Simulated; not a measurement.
# C5H6O3: geometry at several levels, part 2 of 2

Aim: geometry at several levels, for C5H6O3, with the cost of each level.

Gaussian bases. The steps go on from the part before.

## 6. Relaxation, PBE-D4/def2-SVP

input.yaml

```yaml
crystal:
  periodic: [false, false, false]
  atoms:
    - { symbol: C, position_ang: [-3.17259032, -0.33256901, -0.09137172] }
    - { symbol: C, position_ang: [-1.90213217, -0.29128016, 0.34087612] }
    - { symbol: C, position_ang: [-0.74574756, 0.16869703, -0.49488696] }
    - { symbol: C, position_ang: [-0.03519234, 1.43656274, 0.06860921] }
    - { symbol: O, position_ang: [1.28139945, 1.00031839, 0.39104189] }
    - { symbol: C, position_ang: [1.45728704, -0.31098708, 0.04323761] }
    - { symbol: O, position_ang: [2.47354806, -0.92785019, 0.18944699] }
    - { symbol: O, position_ang: [0.3067795, -0.81447752, -0.49734472] }
    - { symbol: H, position_ang: [-3.43678019, -0.05982426, -1.1270793] }
    - { symbol: H, position_ang: [-3.99498807, -0.64172985, 0.57122896] }
    - { symbol: H, position_ang: [-1.6522659, -0.57422084, 1.38002083] }
    - { symbol: H, position_ang: [-1.07161139, 0.32020657, -1.54559889] }
    - { symbol: H, position_ang: [0.01887999, 2.25567871, -0.67799201] }
    - { symbol: H, position_ang: [-0.5302461, 1.82066547, 0.98447199] }
basis:
  gaussian: { orbitals: def2-SVP }
hamiltonian:
  xc: pbe
  dispersion: d4
relax:
  f_tol: 0.004
  max_steps: 150
```

The run is started by

```console
$ dft run input.yaml --threads 4 --pin off --max-ram 10240MiB --backend cpu --events-out ev --progress --plain --runs-dir out
```

The program printed:

```text
Warning: RAYON_NUM_THREADS=4 ignored (pool sized by the plan → 4); use --threads N
The last accepted step is kept in <dir> (removed where the run ends without a failure and the disk answers)
Engine: dft, x86_64-unknown-linux-gnu
Functional definition: PBE
  parameter kappa = 0.804
  parameter beta = 0.06672455060314922
  exchange = pbe_x(kappa = kappa, mu = beta*pi^2/3)
  correlation = pbe_c(beta = beta)
1567 factors; their error is unknown
mean field evaluation 1: about -11390.8529 eV, gradient 7.2e1 eV
mean field evaluation 2: about -11370.0503 eV, gradient 1.3e2 eV
mean field evaluation 4: about -11401.8432 eV, gradient 8.4e0 eV
mean field evaluation 8: about -11401.9761 eV, gradient 1.8e-1 eV
mean field evaluation 16: about -11401.8918 eV, gradient 3.5e-3 eV
mean field -11401.89181606 eV, -419.0117957602 hartree, gradient 3.5e-5 eV, S^2 0.000000; 0 other end points of the search recorded, 0 dependent functions left out
the calculation of the forces begins
reference -11401.89184842 eV, -419.0117969497 hartree; 30, 30 occupied and 112, 112 virtual orbitals, 1567 factors
relax step   1: F+E_penalty+E_count = -11402.20926220 eV  Δ(F+E_penalty+E_count) = +0.000e0 eV  max|allowed force component| = 2.005e-2 eV/Å  Δτ_max = 0.0000 Å  (32 SCF iters, accepted)
these checks for a lower state are left out or cut short: starts, cluster_reference, orbital_swaps, neighbouring_geometries, increment
1567 factors; their error is unknown
mean field -11401.89202903 eV, -419.0118035870 hartree, gradient 1.4e-5 eV, S^2 0.000000; 0 other end points of the search recorded, 0 dependent functions left out
the calculation of the forces begins
reference -11401.89206140 eV, -419.0118047765 hartree; 30, 30 occupied and 112, 112 virtual orbitals, 1567 factors
relax step   2: F+E_penalty+E_count = -11402.20943853 eV  Δ(F+E_penalty+E_count) = -1.763e-4 eV  max|allowed force component| = 1.568e-2 eV/Å  Δτ_max = 0.0049 Å  (34 SCF iters, accepted)
these checks for a lower state are left out or cut short: starts, cluster_reference, orbital_swaps, neighbouring_geometries, increment
1567 factors; their error is unknown
mean field evaluation 32: about -11401.8923 eV, gradient 1.9e-4 eV
mean field -11401.89232119 eV, -419.0118143236 hartree, gradient 1.4e-5 eV, S^2 0.000000; 0 other end points of the search recorded, 0 dependent functions left out
the calculation of the forces begins
reference -11401.89235356 eV, -419.0118155133 hartree; 30, 30 occupied and 112, 112 virtual orbitals, 1567 factors
relax step   3: F+E_penalty+E_count = -11402.20965474 eV  Δ(F+E_penalty+E_count) = -2.162e-4 eV  max|allowed force component| = 1.692e-2 eV/Å  Δτ_max = 0.0091 Å  (34 SCF iters, accepted)
these checks for a lower state are left out or cut short: starts, cluster_reference, orbital_swaps, neighbouring_geometries, increment
1567 factors; their error is unknown
mean field -11401.89189088 eV, -419.0117985099 hartree, gradient 1.4e-5 eV, S^2 0.000000; 0 other end points of the search recorded, 0 dependent functions left out
the calculation of the forces begins
reference -11401.89192328 eV, -419.0117997006 hartree; 30, 30 occupied and 112, 112 virtual orbitals, 1567 factors
relax step   4: F+E_penalty+E_count = -11402.20908742 eV  Δ(F+E_penalty+E_count) = +5.673e-4 eV  max|allowed force component| = 1.008e-1 eV/Å  Δτ_max = 0.0175 Å  (33 SCF iters, rejected (line search))
these checks for a lower state are left out or cut short: starts, cluster_reference, orbital_swaps, neighbouring_geometries, increment
1567 factors; their error is unknown
mean field -11401.89261114 eV, -419.0118249792 hartree, gradient 1.4e-5 eV, S^2 0.000000; 0 other end points of the search recorded, 0 dependent functions left out
the calculation of the forces begins
reference -11401.89264353 eV, -419.0118261694 hartree; 30, 30 occupied and 112, 112 virtual orbitals, 1567 factors
relax step   5: F+E_penalty+E_count = -11402.20986237 eV  Δ(F+E_penalty+E_count) = -2.076e-4 eV  max|allowed force component| = 1.911e-2 eV/Å  Δτ_max = 0.0088 Å  (34 SCF iters, accepted)
these checks for a lower state are left out or cut short: starts, cluster_reference, orbital_swaps, neighbouring_geometries, increment
1567 factors; their error is unknown
mean field -11401.89553030 eV, -419.0119322562 hartree, gradient 1.3e-5 eV, S^2 0.000000; 0 other end points of the search recorded, 0 dependent functions left out
the calculation of the forces begins
reference -11401.89556275 eV, -419.0119334485 hartree; 30, 30 occupied and 112, 112 virtual orbitals, 1567 factors
relax step   6: F+E_penalty+E_count = -11402.21178817 eV  Δ(F+E_penalty+E_count) = -1.926e-3 eV  max|allowed force component| = 1.414e-1 eV/Å  Δτ_max = 0.0977 Å  (31 SCF iters, accepted)
these checks for a lower state are left out or cut short: starts, cluster_reference, orbital_swaps, neighbouring_geometries, increment
1567 factors; their error is unknown
mean field -11401.89694780 eV, -419.0119843484 hartree, gradient 1.4e-5 eV, S^2 0.000000; 0 other end points of the search recorded, 0 dependent functions left out
the calculation of the forces begins
reference -11401.89698018 eV, -419.0119855383 hartree; 30, 30 occupied and 112, 112 virtual orbitals, 1567 factors
relax step   7: F+E_penalty+E_count = -11402.21299904 eV  Δ(F+E_penalty+E_count) = -1.211e-3 eV  max|allowed force component| = 1.780e-1 eV/Å  Δτ_max = 0.0277 Å  (32 SCF iters, accepted)
these checks for a lower state are left out or cut short: starts, cluster_reference, orbital_swaps, neighbouring_geometries, increment
1567 factors; their error is unknown
mean field evaluation 64: about -11401.0728 eV, gradient 1.5e1 eV
mean field -11401.87963184 eV, -419.0113479984 hartree, gradient 1.3e-5 eV, S^2 0.000000; 0 other end points of the search recorded, 0 dependent functions left out
the calculation of the forces begins
reference -11401.87966416 eV, -419.0113491862 hartree; 30, 30 occupied and 112, 112 virtual orbitals, 1567 factors
relax step   8: F+E_penalty+E_count = -11402.19421159 eV  Δ(F+E_penalty+E_count) = +1.879e-2 eV  max|allowed force component| = 9.776e-1 eV/Å  Δτ_max = 0.1904 Å  (38 SCF iters, rejected (line search))
these checks for a lower state are left out or cut short: starts, cluster_reference, orbital_swaps, neighbouring_geometries, increment
1567 factors; their error is unknown
mean field -11401.89907356 eV, -419.0120624687 hartree, gradient 1.8e-5 eV, S^2 0.000000; 0 other end points of the search recorded, 0 dependent functions left out
the calculation of the forces begins
reference -11401.89910590 eV, -419.0120636571 hartree; 30, 30 occupied and 112, 112 virtual orbitals, 1567 factors
relax step   9: F+E_penalty+E_count = -11402.21557493 eV  Δ(F+E_penalty+E_count) = -2.576e-3 eV  max|allowed force component| = 2.613e-1 eV/Å  Δτ_max = 0.0950 Å  (31 SCF iters, accepted)
these checks for a lower state are left out or cut short: starts, cluster_reference, orbital_swaps, neighbouring_geometries, increment
1567 factors; their error is unknown
mean field -11401.88448296 eV, -419.0115262739 hartree, gradient 1.7e-5 eV, S^2 0.000000; 0 other end points of the search recorded, 0 dependent functions left out
the calculation of the forces begins
reference -11401.88451519 eV, -419.0115274585 hartree; 30, 30 occupied and 112, 112 virtual orbitals, 1567 factors
relax step  10: F+E_penalty+E_count = -11402.20054783 eV  Δ(F+E_penalty+E_count) = +1.503e-2 eV  max|allowed force component| = 5.605e-1 eV/Å  Δτ_max = 0.0984 Å  (31 SCF iters, rejected (line search))
these checks for a lower state are left out or cut short: starts, cluster_reference, orbital_swaps, neighbouring_geometries, increment
1567 factors; their error is unknown
mean field -11401.90884156 eV, -419.0124214359 hartree, gradient 9.9e-6 eV, S^2 0.000000; 0 other end points of the search recorded, 0 dependent functions left out
the calculation of the forces begins
reference -11401.90887395 eV, -419.0124226264 hartree; 30, 30 occupied and 112, 112 virtual orbitals, 1567 factors
relax step  11: F+E_penalty+E_count = -11402.22484479 eV  Δ(F+E_penalty+E_count) = -9.270e-3 eV  max|allowed force component| = 1.531e-1 eV/Å  Δτ_max = 0.0492 Å  (32 SCF iters, accepted)
these checks for a lower state are left out or cut short: starts, cluster_reference, orbital_swaps, neighbouring_geometries, increment
1567 factors; their error is unknown
mean field evaluation 96: about -11401.9151 eV, gradient 2.2e-4 eV
mean field -11401.91509345 eV, -419.0126511888 hartree, gradient 1.0e-5 eV, S^2 0.000000; 0 other end points of the search recorded, 0 dependent functions left out
the calculation of the forces begins
reference -11401.91512578 eV, -419.0126523768 hartree; 30, 30 occupied and 112, 112 virtual orbitals, 1567 factors
relax step  12: F+E_penalty+E_count = -11402.23072310 eV  Δ(F+E_penalty+E_count) = -5.878e-3 eV  max|allowed force component| = 9.483e-2 eV/Å  Δτ_max = 0.0488 Å  (32 SCF iters, accepted)
these checks for a lower state are left out or cut short: starts, cluster_reference, orbital_swaps, neighbouring_geometries, increment
1567 factors; their error is unknown
mean field -11401.91947796 eV, -419.0128123164 hartree, gradient 1.3e-5 eV, S^2 0.000000; 0 other end points of the search recorded, 0 dependent functions left out
the calculation of the forces begins
reference -11401.91951024 eV, -419.0128135028 hartree; 30, 30 occupied and 112, 112 virtual orbitals, 1567 factors
relax step  13: F+E_penalty+E_count = -11402.23529379 eV  Δ(F+E_penalty+E_count) = -4.571e-3 eV  max|allowed force component| = 8.176e-2 eV/Å  Δτ_max = 0.0750 Å  (31 SCF iters, accepted)
these checks for a lower state are left out or cut short: starts, cluster_reference, orbital_swaps, neighbouring_geometries, increment
1567 factors; their error is unknown
mean field -11401.90408180 eV, -419.0122465182 hartree, gradient 1.4e-5 eV, S^2 0.000000; 0 other end points of the search recorded, 0 dependent functions left out
the calculation of the forces begins
reference -11401.90411407 eV, -419.0122477039 hartree; 30, 30 occupied and 112, 112 virtual orbitals, 1567 factors
relax step  14: F+E_penalty+E_count = -11402.21899934 eV  Δ(F+E_penalty+E_count) = +1.629e-2 eV  max|allowed force component| = 7.082e-1 eV/Å  Δτ_max = 0.0212 Å  (33 SCF iters, rejected (line search))
these checks for a lower state are left out or cut short: starts, cluster_reference, orbital_swaps, neighbouring_geometries, increment
1567 factors; their error is unknown
mean field -11401.92073615 eV, -419.0128585540 hartree, gradient 1.2e-5 eV, S^2 0.000000; 0 other end points of the search recorded, 0 dependent functions left out
the calculation of the forces begins
reference -11401.92076841 eV, -419.0128597397 hartree; 30, 30 occupied and 112, 112 virtual orbitals, 1567 factors
relax step  15: F+E_penalty+E_count = -11402.23639271 eV  Δ(F+E_penalty+E_count) = -1.099e-3 eV  max|allowed force component| = 3.677e-2 eV/Å  Δτ_max = 0.0101 Å  (34 SCF iters, accepted)
these checks for a lower state are left out or cut short: starts, cluster_reference, orbital_swaps, neighbouring_geometries, increment
1567 factors; their error is unknown
mean field -11401.92121493 eV, -419.0128761489 hartree, gradient 1.3e-5 eV, S^2 0.000000; 0 other end points of the search recorded, 0 dependent functions left out
the calculation of the forces begins
reference -11401.92124718 eV, -419.0128773339 hartree; 30, 30 occupied and 112, 112 virtual orbitals, 1567 factors
relax step  16: F+E_penalty+E_count = -11402.23680892 eV  Δ(F+E_penalty+E_count) = -4.162e-4 eV  max|allowed force component| = 4.651e-2 eV/Å  Δτ_max = 0.0221 Å  (32 SCF iters, accepted)
these checks for a lower state are left out or cut short: starts, cluster_reference, orbital_swaps, neighbouring_geometries, increment
1567 factors; their error is unknown
mean field evaluation 128: about -11401.9959 eV, gradient 4.4e-1 eV
mean field -11401.92125274 eV, -419.0128775384 hartree, gradient 1.2e-5 eV, S^2 0.000000; 0 other end points of the search recorded, 0 dependent functions left out
the calculation of the forces begins
reference -11401.92128499 eV, -419.0128787234 hartree; 30, 30 occupied and 112, 112 virtual orbitals, 1567 factors
relax step  17: F+E_penalty+E_count = -11402.23691395 eV  Δ(F+E_penalty+E_count) = -1.050e-4 eV  max|allowed force component| = 2.600e-2 eV/Å  Δτ_max = 0.0054 Å  (35 SCF iters, accepted)
these checks for a lower state are left out or cut short: starts, cluster_reference, orbital_swaps, neighbouring_geometries, increment
1567 factors; their error is unknown
mean field -11401.92131234 eV, -419.0128797287 hartree, gradient 1.2e-5 eV, S^2 0.000000; 0 other end points of the search recorded, 0 dependent functions left out
the calculation of the forces begins
reference -11401.92134460 eV, -419.0128809141 hartree; 30, 30 occupied and 112, 112 virtual orbitals, 1567 factors
relax step  18: F+E_penalty+E_count = -11402.23693420 eV  Δ(F+E_penalty+E_count) = -2.025e-5 eV  max|allowed force component| = 2.583e-2 eV/Å  Δτ_max = 0.0031 Å  (35 SCF iters, accepted)
these checks for a lower state are left out or cut short: starts, cluster_reference, orbital_swaps, neighbouring_geometries, increment
1567 factors; their error is unknown
mean field -11401.92130278 eV, -419.0128793772 hartree, gradient 1.2e-5 eV, S^2 0.000000; 0 other end points of the search recorded, 0 dependent functions left out
the calculation of the forces begins
reference -11401.92133502 eV, -419.0128805623 hartree; 30, 30 occupied and 112, 112 virtual orbitals, 1567 factors
relax step  19: F+E_penalty+E_count = -11402.23693379 eV  Δ(F+E_penalty+E_count) = +4.103e-7 eV  max|allowed force component| = 1.390e-2 eV/Å  Δτ_max = 0.0081 Å  (35 SCF iters, rejected (line search))
these checks for a lower state are left out or cut short: starts, cluster_reference, orbital_swaps, neighbouring_geometries, increment
1567 factors; their error is unknown
mean field -11401.92134579 eV, -419.0128809581 hartree, gradient 1.2e-5 eV, S^2 0.000000; 0 other end points of the search recorded, 0 dependent functions left out
the calculation of the forces begins
reference -11401.92137805 eV, -419.0128821433 hartree; 30, 30 occupied and 112, 112 virtual orbitals, 1567 factors
relax step  20: F+E_penalty+E_count = -11402.23697391 eV  Δ(F+E_penalty+E_count) = -3.971e-5 eV  max|allowed force component| = 5.461e-3 eV/Å  Δτ_max = 0.0039 Å  (35 SCF iters, accepted)
these checks for a lower state are left out or cut short: starts, cluster_reference, orbital_swaps, neighbouring_geometries, increment
1567 factors; their error is unknown
mean field evaluation 160: about -11401.9214 eV, gradient 8.5e-6 eV
mean field -11401.92136233 eV, -419.0128815659 hartree, gradient 8.5e-6 eV, S^2 0.000000; 0 other end points of the search recorded, 0 dependent functions left out
the calculation of the forces begins
reference -11401.92139459 eV, -419.0128827512 hartree; 30, 30 occupied and 112, 112 virtual orbitals, 1567 factors
relax step  21: F+E_penalty+E_count = -11402.23697746 eV  Δ(F+E_penalty+E_count) = -3.547e-6 eV  max|allowed force component| = 3.449e-3 eV/Å  Δτ_max = 0.0018 Å  (25 SCF iters, accepted)
1567 factors; their error is unknown
mean field -11401.92136233 eV, -419.0128815659 hartree, gradient 8.5e-6 eV, S^2 0.000000; 1 other end points of the search recorded, 0 dependent functions left out
the calculation of the forces begins
reference -11401.92139459 eV, -419.0128827512 hartree; 30, 30 occupied and 112, 112 virtual orbitals, 1567 factors
Total energy: -11402.23700971 eV, -419.0244813930 hartree
Atom 0 at    -3.200734    -0.289747    -0.179131 Å, force     0.000191     0.000057     0.000204 eV/Å
Atom 1 at    -1.977628    -0.249927     0.373518 Å, force     0.000542    -0.001311    -0.000242 eV/Å
Atom 2 at    -0.732931     0.103150    -0.375696 Å, force    -0.000170    -0.000649     0.001037 eV/Å
Atom 3 at    -0.039291     1.395056     0.110381 Å, force     0.001447    -0.002216     0.000148 eV/Å
Atom 4 at     1.350528     1.092469    -0.002120 Å, force     0.001596     0.003449     0.000202 eV/Å
Atom 5 at     1.516201    -0.267262    -0.045340 Å, force    -0.002487     0.001631     0.000359 eV/Å
Atom 6 at     2.571416    -0.831776     0.002548 Å, force     0.000838    -0.000226    -0.000024 eV/Å
Atom 7 at     0.298938    -0.883600    -0.155555 Å, force    -0.002027    -0.002766    -0.000252 eV/Å
Atom 8 at    -3.351856    -0.096015    -1.254301 Å, force     0.000025     0.000079    -0.000010 eV/Å
Atom 9 at    -4.095579    -0.516380     0.420052 Å, force    -0.000015    -0.000031    -0.000337 eV/Å
Atom 10 at    -1.836615    -0.454694     1.449921 Å, force     0.000199     0.001036     0.000021 eV/Å
Atom 11 at    -0.937488     0.150783    -1.468916 Å, force    -0.000611     0.000426    -0.000839 eV/Å
Atom 12 at    -0.281261     2.277150    -0.512292 Å, force     0.000328     0.001194    -0.001639 eV/Å
Atom 13 at    -0.287359     1.619984     1.171590 Å, force     0.000144    -0.000674     0.001372 eV/Å
Dipole moment:    -0.972357     0.467470    -0.030335 e Å
```

Run time: 20 s. Hardware: 4 threads of Intel Xeon 6975P-C (Granite Rapids), shared host; peak memory 0.2 GiB.

The steps of the relaxation:

| step | energy from step 1 (eV) | largest force component (eV/Å) |
| --- | --- | --- |
| 1 | 0.0000 | 0.0201 |
| 2 | -0.0002 | 0.0157 |
| 3 | -0.0004 | 0.0169 |
| 4 | 0.0002 | 0.1008 |
| 5 | -0.0006 | 0.0191 |
| 6 | -0.0025 | 0.1414 |
| 7 | -0.0037 | 0.1780 |
| 8 | 0.0150 | 0.9776 |
| 9 | -0.0063 | 0.2613 |
| 10 | 0.0087 | 0.5605 |
| 11 | -0.0156 | 0.1531 |
| 12 | -0.0215 | 0.0948 |
| 13 | -0.0260 | 0.0818 |
| 14 | -0.0097 | 0.7082 |
| 15 | -0.0271 | 0.0368 |
| 16 | -0.0275 | 0.0465 |
| 17 | -0.0277 | 0.0260 |
| 18 | -0.0277 | 0.0258 |
| 19 | -0.0277 | 0.0139 |
| 20 | -0.0277 | 0.0055 |
| 21 | -0.0277 | 0.0034 |

Step 1 is the start. Steps 4, 8, 10, 14, 19 were tried and not accepted.

Before: Bond lengths: C1–C2 1.343 Å, C2–C3 1.499 Å, C3–C4 1.559 Å, C4–O5 1.424 Å, O5–C6 1.368 Å, C6–O7 1.198 Å, C3–O8 1.440 Å, C6–O8 1.367 Å, C1–H9 1.103 Å, C1–H10 1.100 Å, C2–H11 1.106 Å, C3–H12 1.110 Å, C4–H13 1.110 Å, C4–H14 1.110 Å. Angles (14 of 23 angles, heavy atoms first): C1–C2–C3 124.0°, C2–C3–C4 113.6°, C2–C3–O8 110.8°, C4–C3–O8 102.9°, C3–C4–O5 104.7°, C4–O5–C6 110.8°, O5–C6–O7 124.9°, O5–C6–O8 110.2°, O7–C6–O8 124.9°, C3–O8–C6 111.3°, C1–C2–H11 120.6°, C3–C2–H11 115.4°, C2–C1–H9 121.4°, C2–C1–H10 121.5°.

After: Bond lengths: C1–C2 1.343 Å, C2–C3 1.495 Å, C3–C4 1.545 Å, C4–O5 1.427 Å, O5–C6 1.370 Å, C6–O7 1.198 Å, C3–O8 1.445 Å, C6–O8 1.369 Å, C1–H9 1.103 Å, C1–H10 1.101 Å, C2–H11 1.105 Å, C3–H12 1.113 Å, C4–H13 1.107 Å, C4–H14 1.113 Å. Angles (14 of 23 angles, heavy atoms first): C1–C2–C3 124.0°, C2–C3–C4 114.4°, C2–C3–O8 110.9°, C4–C3–O8 101.7°, C3–C4–O5 103.6°, C4–O5–C6 109.3°, O5–C6–O7 125.0°, O5–C6–O8 110.0°, O7–C6–O8 125.1°, C3–O8–C6 109.9°, C1–C2–H11 120.8°, C3–C2–H11 115.2°, C2–C1–H9 121.4°, C2–C1–H10 121.5°.

## 7. Geometries side by side

```
          level  C1–C2 (Å)  C2–C3 (Å)  C3–C4 (Å)  rotational constants (MHz)  dipole (D)  CPU time
      HF/STO-3G     1.3084     1.5263     1.5622      5376.7, 1321.8, 1120.3        4.08      31 s
      HF/6-31G*     1.3170     1.4955     1.5317      5842.9, 1355.2, 1157.8        6.23      65 s
   LDA/def2-SVP     1.3346     1.4791     1.5283      5858.1, 1337.9, 1146.5        5.22      44 s
PBE-D4/def2-SVP     1.3428     1.4951     1.5448        5681.2, 1314, 1122.8        5.18      71 s
```

Constants are for the commonest isotopes at the equilibrium geometry; times are CPU times of the relaxations.

## 8. Outcome

The summary covers parts 1 to 2.

```
                quantity    value
C1–C2 at PBE-D4/def2-SVP  1.343 Å
C2–C3 at PBE-D4/def2-SVP  1.495 Å
C3–C4 at PBE-D4/def2-SVP  1.545 Å
```

What this shows: The C1–C2 distance spreads over 0.034 Å, from HF/STO-3G (shortest) to PBE-D4/def2-SVP.
